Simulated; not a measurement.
# CsSn3: candidate structures, part 3 of 4

2 trial structures of CsSn3 are relaxed, then compared.

DFT PBE, scalar-relativistic, plane waves, PAW.

## (7) Full relaxation (candidate B)

File input.yaml:

```yaml
crystal:
  lattice:
    - [5.6475917051, 0.0, 0.0]
    - [-2.8237958526, 4.890957887, 0.0]
    - [0.0, 0.0, 5.9604469882]
  atoms:
    - { symbol: Cs, position: [0.0, 0.0, 0.0] }
    - { symbol: Sn, position: [0.0, 0.0, 0.5] }
    - { symbol: Sn, position: [0.3333333333, 0.6666666667, 0.0] }
    - { symbol: Sn, position: [0.6666666667, 0.3333333333, 0.0] }
basis:
  ecutwfc: 420
kpoints:
  mp_grid: { grid: [12, 12, 8] }
hamiltonian:
  xc: pbe
scf:
  occupations: { method: gaussian, width: 0.1 }
output:
  forces: true
  stress: true
  eigenvalues: true
relax:
  adjacent_minimum: "off"
  f_tol: 0.01
  max_steps: 80
  cell: { stress_tol: 0.05 }
```

Command:

```bash
> dft run input.yaml --threads 1 --pin off --max-ram 2560MiB --backend cpu --events-out ev --progress --plain --runs-dir out
```

The log of the run:

```text
Warning: RAYON_NUM_THREADS=1 ignored (pool sized by the plan → 1); use --threads N
Engine: dft, aarch64-unknown-linux-gnu
Pseudopotentials: kind: paw
Pseudopotential: Cs, paw, valence charge 9, recommended cutoff 420 eV (normal), Cs.paw
Pseudopotential: Sn, paw, valence charge 14, recommended cutoff 420 eV (normal), Sn.paw
Functional definition: PBE
  parameter kappa = 0.804
  parameter beta = 0.06672455060314922
  exchange = pbe_x(kappa = kappa, mu = beta*pi^2/3)
  correlation = pbe_c(beta = beta)
Crystal: 4 atoms, lattice volume = 164.640 Å³
Basis set: ecut = 420 eV, 3199 PW (Γ), exchange–correlation on 80×80×80 points (8 copies of the dense FFT grid, shifted against one another)
Bands: 31, of which v1, the nominal top of the filled ones, is band 26 counted from 1 (25 counted from 0)
Symmetry: 24 space group operations
Space group: P6/mmm (ITA 191), of the structure as read, at distance tolerance 5.5e-5 Å
k-points: 95 of 1152
Non-local potential: Cs, projectors of the file, l = 0: 3, l = 1: 2, l = 2: 2, l = 3: 2
Non-local potential: Sn, projectors of the file, l = 0: 2, l = 1: 2, l = 2: 2, l = 3: 2
PAW form: soft (Blöchl's): semilocal exchange-correlation on the pseudo side does not see the compensation charge
PAW one-centre angular grid: Cs, 194 points (default); XC on 64 Gauss nodes
PAW one-centre angular grid: Sn, 590 points (default); XC on 64 Gauss nodes
Initial density: superposition of atomic densities (neutral atoms: chi_scale 0, normalization atom), corrected by the library's trained network
Initial wavefunctions: pseudopotential atomic-orbital guess
Functional: x = pbe(κ = 0.804, μ = 0.2195149727645171), c = pbe(β = 0.06672455060314922)
SCF iter   1: F=—  HF=-23739.034604 eV  |F-HF|=—  |Δ(HF+E_count)|=         —  Δρ=4.74e-3  dr2=1.12e-1  ethr=1.77e-3  ⟨swp⟩=8.1  Hψ=14096  notcnv=0
preconditioner: auto → LDOS  [metal: Δε(μ)=0.011 eV  Ē_g=7.183 eV  σ=0.100 eV  W_gap=0.06  n_scr=28 (ndim 8)  ℏωp=12.6 eV  f_vac=0.082  D(μ)=3.02/eV (n_scr^D=20)  β→1.0]
SCF iter   2: F=—  HF=-23739.000777 eV  |F-HF|=—  |Δ(HF+E_count)|=   3.38e-2  Δρ=1.82e-3  dr2=1.14e-2  ethr=2.19e-4  ⟨swp⟩=2.1  Hψ=5012  notcnv=0  defer=48
SCF iter   3: F=—  HF=-23739.000213 eV  |F-HF|=—  |Δ(HF+E_count)|=   5.64e-4  Δρ=5.79e-4  dr2=1.29e-3  ethr=2.24e-5  ⟨swp⟩=2.0  Hψ=4137  notcnv=0  defer=48
SCF iter   4: F=—  HF=-23739.000024 eV  |F-HF|=—  |Δ(HF+E_count)|=   1.89e-4  Δρ=2.16e-4  dr2=2.24e-4  ethr=2.52e-6  ⟨swp⟩=2.1  Hψ=5256  notcnv=0  defer=48
SCF iter   5: F=—  HF=-23738.999976 eV  |F-HF|=—  |Δ(HF+E_count)|=   4.76e-5  Δρ=7.70e-5  dr2=2.12e-5  ethr=4.40e-7  ⟨swp⟩=2.0  Hψ=5247  notcnv=0  defer=48
SCF iter   6: F=—  HF=-23738.999973 eV  |F-HF|=—  |Δ(HF+E_count)|=   3.18e-6  Δρ=2.73e-5  dr2=2.67e-6  ethr=4.17e-8  ⟨swp⟩=2.4  Hψ=4726  notcnv=0  defer=47
SCF iter   7: F=—  HF=-23738.999973 eV  |F-HF|=—  |Δ(HF+E_count)|=   4.27e-7  Δρ=6.15e-6  dr2=1.52e-7  ethr=5.23e-9  ⟨swp⟩=2.0  Hψ=5189  notcnv=0  defer=47
SCF iter   8: F=-23738.999973 eV  HF=-23738.999973 eV  |F-HF|=2.50e-9  |Δ(HF+E_count)|=   2.06e-8  Δρ=1.77e-6  dr2=6.31e-9  ethr=1.96e-10  ⟨swp⟩=8.9  Hψ=14018  notcnv=0
SCF 1 converged in 8 iterations: F = -23738.999973 eV  dr2 = 6.31e-9
relax step   1: F+E_penalty+E_count = -23738.99997270 eV  Δ(F+E_penalty+E_count) = +0.000e0 eV  max|allowed force component| = 6.014e-17 eV/Å  Δτ_max = 0.0000 Å  P = +4.329 GPa  Ω = 164.640 Å³  (8 SCF iters, dr2 threshold 1.00e-7 eV, accepted)
Crystal: 4 atoms, lattice volume = 182.537 Å³
Basis set: ecut = 420 eV, 3549 PW (Γ), exchange–correlation on 80×80×80 points (8 copies of the dense FFT grid, shifted against one another)
Initial density: handed on by an earlier stage of this run
Initial wavefunctions: those handed on with the density
iter 1 solved again at ethr=7.24e-5 eV; its pass at ethr=3.10e-3 eV (dr2=3.69e-2 eV) is discarded
SCF iter   1: F=—  HF=-23739.364070 eV  |F-HF|=—  |Δ(HF+E_count)|=         —  Δρ=2.34e-3  dr2=3.73e-2  ethr=7.24e-5  ⟨swp⟩=1.1  Hψ=19185  notcnv=0
preconditioner: auto → LDOS  [metal: Δε(μ)=0.011 eV  Ē_g=6.817 eV  σ=0.100 eV  W_gap=0.06  n_scr=28 (ndim 8)  ℏωp=12.0 eV  f_vac=0.108  D(μ)=3.47/eV (n_scr^D=20)  β→1.0]
SCF iter   2: F=—  HF=-23739.357631 eV  |F-HF|=—  |Δ(HF+E_count)|=   6.44e-3  Δρ=7.13e-4  dr2=1.75e-3  ethr=7.24e-5  ⟨swp⟩=2.1  Hψ=3289  notcnv=0
SCF iter   3: F=—  HF=-23739.357932 eV  |F-HF|=—  |Δ(HF+E_count)|=   3.01e-4  Δρ=2.80e-4  dr2=2.59e-4  ethr=3.43e-6  ⟨swp⟩=2.0  Hψ=4913  notcnv=0
SCF iter   4: F=—  HF=-23739.357947 eV  |F-HF|=—  |Δ(HF+E_count)|=   1.47e-5  Δρ=1.72e-4  dr2=5.61e-5  ethr=5.07e-7  ⟨swp⟩=2.0  Hψ=4895  notcnv=0
SCF iter   5: F=—  HF=-23739.357928 eV  |F-HF|=—  |Δ(HF+E_count)|=   1.84e-5  Δρ=2.96e-5  dr2=2.66e-6  ethr=1.10e-7  ⟨swp⟩=2.0  Hψ=4811  notcnv=0
SCF iter   6: F=-23739.357929 eV  HF=-23739.357929 eV  |F-HF|=2.43e-8  |Δ(HF+E_count)|=   4.55e-7  Δρ=5.15e-6  dr2=6.73e-8  ethr=7.84e-10  ⟨swp⟩=7.7  Hψ=14292  notcnv=0
the search or the solves at the SCF's close seem to have found levels that the self-consistency loop had missed (the run counts 1). By its estimate they hold under 1e-12 electrons; where the run keeps them, the occupations were computed again with them
SCF 2 converged in 6 iterations: F = -23739.357929 eV  dr2 = 6.73e-8
relax step   2: F+E_penalty+E_count = -23739.35792874 eV  Δ(F+E_penalty+E_count) = -3.580e-1 eV  max|allowed force component| = 1.018e-16 eV/Å  Δτ_max = 0.0000 Å  P = +1.809 GPa  Ω = 182.537 Å³  energy of the carried Pulay correction = -1.449e-3 eV  (6 SCF iters, dr2 threshold 4.00e-7 eV, accepted)
Crystal: 4 atoms, lattice volume = 197.836 Å³
Basis set: ecut = 420 eV, 3861 PW (Γ), exchange–correlation on 80×80×80 points (8 copies of the dense FFT grid, shifted against one another)
iter 1 solved again at ethr=3.30e-5 eV; its pass at ethr=3.10e-3 eV (dr2=1.68e-2 eV) is discarded
SCF iter   1: F=—  HF=-23739.481832 eV  |F-HF|=—  |Δ(HF+E_count)|=         —  Δρ=1.59e-3  dr2=1.69e-2  ethr=3.30e-5  ⟨swp⟩=1.2  Hψ=18902  notcnv=0
preconditioner: auto → LDOS  [metal: Δε(μ)=0.009 eV  Ē_g=6.637 eV  σ=0.100 eV  W_gap=0.05  n_scr=28 (ndim 8)  ℏωp=11.5 eV  f_vac=0.122  D(μ)=3.47/eV (n_scr^D=20)  β→1.0]
SCF iter   2: F=—  HF=-23739.478513 eV  |F-HF|=—  |Δ(HF+E_count)|=   3.32e-3  Δρ=5.24e-4  dr2=1.32e-3  ethr=3.30e-5  ⟨swp⟩=2.1  Hψ=3780  notcnv=0
SCF iter   3: F=—  HF=-23739.478671 eV  |F-HF|=—  |Δ(HF+E_count)|=   1.58e-4  Δρ=2.16e-4  dr2=1.81e-4  ethr=2.59e-6  ⟨swp⟩=2.0  Hψ=4810  notcnv=0
SCF iter   4: F=—  HF=-23739.478693 eV  |F-HF|=—  |Δ(HF+E_count)|=   2.18e-5  Δρ=1.35e-4  dr2=4.06e-5  ethr=3.56e-7  ⟨swp⟩=2.0  Hψ=4867  notcnv=0
SCF iter   5: F=—  HF=-23739.478679 eV  |F-HF|=—  |Δ(HF+E_count)|=   1.33e-5  Δρ=2.33e-5  dr2=2.02e-6  ethr=7.96e-8  ⟨swp⟩=2.0  Hψ=4807  notcnv=0
SCF iter   6: F=-23739.478680 eV  HF=-23739.478680 eV  |F-HF|=1.12e-8  |Δ(HF+E_count)|=   4.02e-7  Δρ=4.74e-6  dr2=7.23e-8  ethr=7.84e-10  ⟨swp⟩=7.5  Hψ=14119  notcnv=0
SCF 3 converged in 6 iterations: F = -23739.478680 eV  dr2 = 7.23e-8
relax step   3: F+E_penalty+E_count = -23739.47867967 eV  Δ(F+E_penalty+E_count) = -1.208e-1 eV  max|allowed force component| = 1.619e-16 eV/Å  Δτ_max = 0.0000 Å  P = +0.506 GPa  Ω = 197.836 Å³  energy of the carried Pulay correction = -2.578e-3 eV  (6 SCF iters, dr2 threshold 4.00e-7 eV, accepted)
[... 11 lines left out ...]
relax step   4: F+E_penalty+E_count = -23739.49724641 eV  Δ(F+E_penalty+E_count) = -1.857e-2 eV  max|allowed force component| = 1.388e-17 eV/Å  Δτ_max = 0.0000 Å  P = +0.085 GPa  Ω = 207.031 Å³  energy of the carried Pulay correction = -3.225e-3 eV  (6 SCF iters, dr2 threshold 4.00e-7 eV, accepted)
[... 10 lines left out ...]
relax step   5: F+E_penalty+E_count = -23739.49880066 eV  Δ(F+E_penalty+E_count) = -1.554e-3 eV  max|allowed force component| = 1.619e-16 eV/Å  Δτ_max = 0.0000 Å  P = -0.047 GPa  Ω = 208.198 Å³  energy of the carried Pulay correction = -3.297e-3 eV  (5 SCF iters, dr2 threshold 1.07e-7 eV, accepted)
[... 9 lines left out ...]
relax step   6: F+E_penalty+E_count = -23739.49897245 eV  Δ(F+E_penalty+E_count) = -1.718e-4 eV  max|allowed force component| = 1.550e-16 eV/Å  Δτ_max = 0.0000 Å  P = -0.003 GPa  Ω = 207.579 Å³  energy of the carried Pulay correction = -3.256e-3 eV  (5 SCF iters, dr2 threshold 1.15e-8 eV, accepted)
[... 11 lines left out ...]
relax step   7: F+E_penalty+E_count = -23739.50331725 eV  Δ(F+E_penalty+E_count) = -4.345e-3 eV  max|allowed force component| = 1.665e-16 eV/Å  Δτ_max = 0.0000 Å  P = +0.022 GPa  Ω = 207.579 Å³  stress off target by 6.41e-2 GPa  SCF on the basis re-selected at this cell (its energy is not comparable with the rows above)  (6 SCF iters)
[... 11 lines left out ...]
relax step   8: F+E_penalty+E_count = -23739.50341128 eV  Δ(F+E_penalty+E_count) = -9.402e-5 eV  max|allowed force component| = 9.714e-17 eV/Å  Δτ_max = 0.0000 Å  P = +0.005 GPa  Ω = 208.143 Å³  energy of the carried Pulay correction = -2.963e-5 eV  (5 SCF iters, dr2 threshold 1.03e-8 eV, accepted)
iter 1 solved again at ethr=5.69e-7 eV; its pass at ethr=3.10e-3 eV (dr2=2.90e-4 eV) is discarded
SCF iter   1: F=—  HF=-23739.503403 eV  |F-HF|=—  |Δ(HF+E_count)|=         —  Δρ=2.08e-6  dr2=2.56e-9  ethr=5.69e-7  ⟨swp⟩=3.4  Hψ=22756  notcnv=0
eigensolver tolerance schedule: the retry pair's looser diagonalisation over-reported the residual by 113561.36 of it (diagonalisation noise at an unbounded share of the residual, at the tolerance the schedule requests for it); recorded, not acted on — ethr = c·dr2/N_el stays at c = 1.0e-1
preconditioner: auto → LDOS  [metal: Δε(μ)=0.017 eV  Ē_g=6.554 eV  σ=0.100 eV  W_gap=0.10  n_scr=28 (ndim 8)  ℏωp=11.2 eV  f_vac=0.131  D(μ)=4.40/eV (n_scr^D=22)  β→1.0]
SCF iter   2: F=—  HF=-23739.503442 eV  |F-HF|=—  |Δ(HF+E_count)|=   3.91e-5  Δρ=8.46e-7  dr2=2.59e-9  ethr=5.01e-12  ⟨swp⟩=4.3  Hψ=8521  notcnv=0
SCF iter   3: F=—  HF=-23739.503442 eV  |F-HF|=—  |Δ(HF+E_count)|=  4.26e-10  Δρ=2.57e-7  dr2=3.60e-10  ethr=5.01e-12  ⟨swp⟩=2.2  Hψ=4623  notcnv=0
SCF iter   4: F=-23739.503442 eV  HF=-23739.503442 eV  |F-HF|=1.46e-11  |Δ(HF+E_count)|=  1.09e-11  Δρ=9.42e-8  dr2=2.89e-11  ethr=1.00e-12  ⟨swp⟩=5.5  Hψ=15180  notcnv=0
SCF 9 converged in 4 iterations: F = -23739.503442 eV  dr2 = 2.89e-11
relax step   9: F+E_penalty+E_count = -23739.50344184 eV  Δ(F+E_penalty+E_count) = -3.056e-5 eV  max|allowed force component| = 1.850e-17 eV/Å  Δτ_max = 0.0000 Å  P = +0.005 GPa  Ω = 208.143 Å³  stress off target by 1.25e-2 GPa  SCF on the basis re-selected at this cell (its energy is not comparable with the rows above)  (4 SCF iters)
basis re-selected at this cell: Δ(F+E_penalty+E_count) = -3.056e-5 eV, ΔP = -0.000 GPa vs the last step (what re-selecting the basis moved, of the pressure what is left beyond the Pulay correction that the steps carried, after the strain that the cell walked since its last selection, with what the two solves' SCF thresholds leave and, on support functions, any second-order correction that the steps lacked; it is no measure of the basis error at this ecutwfc). This SCF's stress stands 1.25e-2 GPa from its target on what of the cell is left free (relax.cell.stress_tol is 5.00e-2 GPa) and its largest allowed force component is 1.85e-17 eV/Å (relax.f_tol is 1.00e-2 eV/Å): within both
SCF converged after 4 iterations
Free energy (F): -23739.503442 eV
Harris-Foulkes:  -23739.503442 eV  (|F-HF|=1.46e-11)
Internal energy: -23739.481460 eV  (E = F + TS)
E sigma→0 (E₀):  -23739.492451 eV
Entropy (-TS):   -0.021982 eV (-5.495 meV/atom)
Fermi energy:    4.205950 eV
--- Per-component energies (eV) ---
  E_band       = -580.412226
  E_kinetic    = 696.684649
  E_local      = -4704.383207  (includes V_loc(G=0)·N_el)
  E_nonlocal   = -68.271223
  E_hartree    = 2490.281555
  E_xc         = -1319.155209
  E_vxc        = -409.925880  (∫ρ·V_xc dr)
  E_paw        = -17468.507011  (= ΣΔE_a)
  E_vpaw       = -1075.079755  (= ΣTr[D̂ρ^β])
  E_aug_tail   = -0.000003  (compensation charges beyond the density's cutoff)
  E_ewald      = -3366.131011
  E_smearing   = -0.021982  (= −TS)
  E_closure    = 0.000000  (closes the sum)
  Σ components = -23739.503442   (vs F -23739.503442, Δ=0.00e0)
--- Forces (eV/Å), atoms counted from 1 ---
  atom   1  Cs    -0.00000000     0.00000000     0.00000000
  atom   2  Sn     0.00000000     0.00000000     0.00000000
  atom   3  Sn     0.00000000     0.00000000     0.00000000
  atom   4  Sn     0.00000000     0.00000000    -0.00000000
  max |Σ_I F_I| component: 3.70e-17 eV/Å
--- Stress (GPa, compression-positive) ---
        0.000686      -0.000000       0.000000
       -0.000000       0.000686      -0.000000
        0.000000      -0.000000       0.012522
  P = ⅓ Tr σ = 0.0046 GPa (0.046 kbar)
--- Band table (eV; the first three rows and the last of 95) ---
  k-point 0: bands = ["-17.9092", "-17.7961", "-17.7961", "-17.7612", "-17.7612", "-17.6684", "-17.3349", "-17.3349", "-17.3327", "-17.3185", "-17.3185", "-17.3152", "-17.3107", "-17.3107", "-17.2851", "-17.2851", "-4.9566", "-4.9054", "-4.9054", "-3.7052", "-2.5883", "-0.7984", "2.4038", "2.4038", "3.3197", "4.6783", "4.6783", "5.7498", "6.1980", "7.3338", "7.3338"]
  k-point 1: bands = ["-17.9006", "-17.7961", "-17.7961", "-17.7612", "-17.7612", "-17.6772", "-17.3349", "-17.3349", "-17.3331", "-17.3185", "-17.3185", "-17.3152", "-17.3107", "-17.3107", "-17.2851", "-17.2851", "-5.0012", "-4.9047", "-4.9047", "-3.6922", "-2.4963", "-0.7974", "2.4062", "2.4062", "3.2966", "4.6345", "4.6345", "5.3659", "6.1686", "7.2410", "7.2410"]
  k-point 2: bands = ["-17.8761", "-17.7961", "-17.7961", "-17.7613", "-17.7613", "-17.7021", "-17.3349", "-17.3349", "-17.3339", "-17.3185", "-17.3185", "-17.3152", "-17.3107", "-17.3107", "-17.2851", "-17.2851", "-5.0970", "-4.9028", "-4.9028", "-3.6688", "-2.2684", "-0.7948", "2.4123", "2.4123", "3.2587", "4.5361", "4.5361", "4.6198", "6.1005", "7.1466", "7.1466"]
  k-point 94: bands = ["-17.8165", "-17.7960", "-17.7960", "-17.7645", "-17.7613", "-17.7613", "-17.3529", "-17.3529", "-17.3379", "-17.3229", "-17.3229", "-17.3087", "-17.3079", "-17.2885", "-17.2885", "-17.2529", "-5.3086", "-5.3086", "-5.1783", "-1.9098", "-1.9098", "-1.8577", "2.0928", "3.0589", "3.0589", "3.7502", "5.3765", "5.3765", "5.5831", "5.5831", "8.1604"]
--- Relaxed structure (7 steps of the walk, 7 accepted, 2 SCFs on fresh bases) ---
  F+E_penalty+E_count = -23739.50344184 eV   max|allowed force component| = 1.850e-17 eV/Å   (the final SCF, on the basis selected at the relaxed cell)
  cell:  # Å, volume = 208.1426 Å³
    - [5.9669300748711285, 3.049970278437504e-11, 1.9758502728895502e-17]
    - [-2.9834650374619778, 5.16751302742853, -9.879251364535212e-18]
    - [2.0853049269347047e-17, 3.9227661716217936e-33, 6.750383896129426]
  atoms:
    - { symbol: Cs, position: [-9.266572150159825e-34, -6.865401162006519e-35, 5.934729841099874e-67] }
    - { symbol: Sn, position: [7.703719777548943e-34, -2.927665470369656e-35, 0.4999999999999999] }
    - { symbol: Sn, position: [0.33333333333333326, 0.6666666666666666, -5.006748557940871e-34] }
    - { symbol: Sn, position: [0.6666666666666667, 0.3333333333333333, 0.0] }
```

Run time: 5.1 min. Hardware: 1 thread of Arm Neoverse V2, shared host; peak memory 0.74 GiB.

The steps of the relaxation:

```
step  energy from step 1 (eV/cell)  largest force component (eV/Å)  pressure (GPa)  volume (Å³)
   1                        0.0000                          0.0000            4.33       164.64
   2                       -0.3580                          0.0000            1.81       182.54
   3                       -0.4787                          0.0000            0.51       197.84
   4                       -0.4973                          0.0000            0.09       207.03
   5                       -0.4988                          0.0000           -0.05       208.20
   6                       -0.4990                          0.0000            0.00       207.58
   7                       -0.5033                          0.0000            0.02       207.58
   8                       -0.5034                          0.0000            0.00       208.14
   9                       -0.5035                          0.0000            0.00       208.14
```

Step 1 is the start. Steps 7, 9 each repeat the geometry before them on a plane-wave basis chosen anew, so the energy can jump there without any move.

|  | before | after | change |
| --- | --- | --- | --- |
| a (Å) | 5.648 | 5.967 | +5.7 % |
| b (Å) | 5.648 | 5.967 | +5.7 % |
| c (Å) | 5.960 | 6.750 | +13.3 % |
| volume (Å³/atom) | 41.16 | 52.04 | +26.4 % |
| shortest distance (Å) | 2.980 | 3.375 | +13.3 % |
| space group (0.01 Å) | P6/mmm | P6/mmm | same |

The run keeps the 24 symmetry operations of the start, so it could not have lowered the symmetry.

## (8) Second relaxation (candidate B)

Edit input.yaml of step 7 so:

```diff
@@ -2,5 +2,5 @@
   lattice:
-    - [5.6475917051, 0.0, 0.0]
-    - [-2.8237958526, 4.890957887, 0.0]
-    - [0.0, 0.0, 5.9604469882]
+    - [5.9669300749, 0.0, 0.0]
+    - [-2.9834650375, 5.1675130274, 0.0]
+    - [0.0, 0.0, 6.7503838961]
   atoms:
```

Command:

```bash
> dft run input.yaml --threads 1 --pin off --max-ram 2560MiB --backend cpu --events-out ev --progress --plain --runs-dir out
```

The log of the run, shortened:

```text
Warning: RAYON_NUM_THREADS=1 ignored (pool sized by the plan → 1); use --threads N
[...]
[... 4 set-up lines as earlier in the session ...]
[...]
Crystal: 4 atoms, lattice volume = 208.143 Å³
[...]
  cell:  # Å, volume = 208.1426 Å³
    - [5.966930074860287, 2.8867487611421594e-11, 0.0]
    - [-2.983465037455144, 5.167513027419957, 0.0]
    - [0.0, 0.0, 6.7503838961]
  atoms:
    - { symbol: Cs, position: [0.0, 0.0, 0.0] }
    - { symbol: Sn, position: [0.0, 0.0, 0.49999999999999994] }
    - { symbol: Sn, position: [0.3333333333333333, 0.6666666666666666, 0.0] }
    - { symbol: Sn, position: [0.6666666666666667, 0.3333333333333333, 0.0] }
```

It took 77 s on 1 thread of Arm Neoverse V2, shared host; peak memory 0.74 GiB.

Relaxation path:

```csv
step,E - E(step 1) (eV/cell),largest force component (eV/Å),pressure (GPa),volume (Å³)
1,0.0000,0.0000,0.00,208.14
2,0.0000,0.0000,0.00,208.14
```

Step 1 is the start. Step 2 repeats the geometry before it on a plane-wave basis chosen anew for that cell, so its energy need not be comparable with the rows above.

|  | before | after | change |
| --- | --- | --- | --- |
| a (Å) | 5.967 | 5.967 | 0.0 % |
| b (Å) | 5.967 | 5.967 | 0.0 % |
| c (Å) | 6.750 | 6.750 | 0.0 % |
| volume (Å³/atom) | 52.04 | 52.04 | 0.0 % |
| shortest distance (Å) | 3.375 | 3.375 | 0.0 % |
| space group (0.01 Å) | P6/mmm | P6/mmm | same |

The run keeps the 24 symmetry operations of the start, so it could not have lowered the symmetry.

(Part 3 of 4 ends here.)
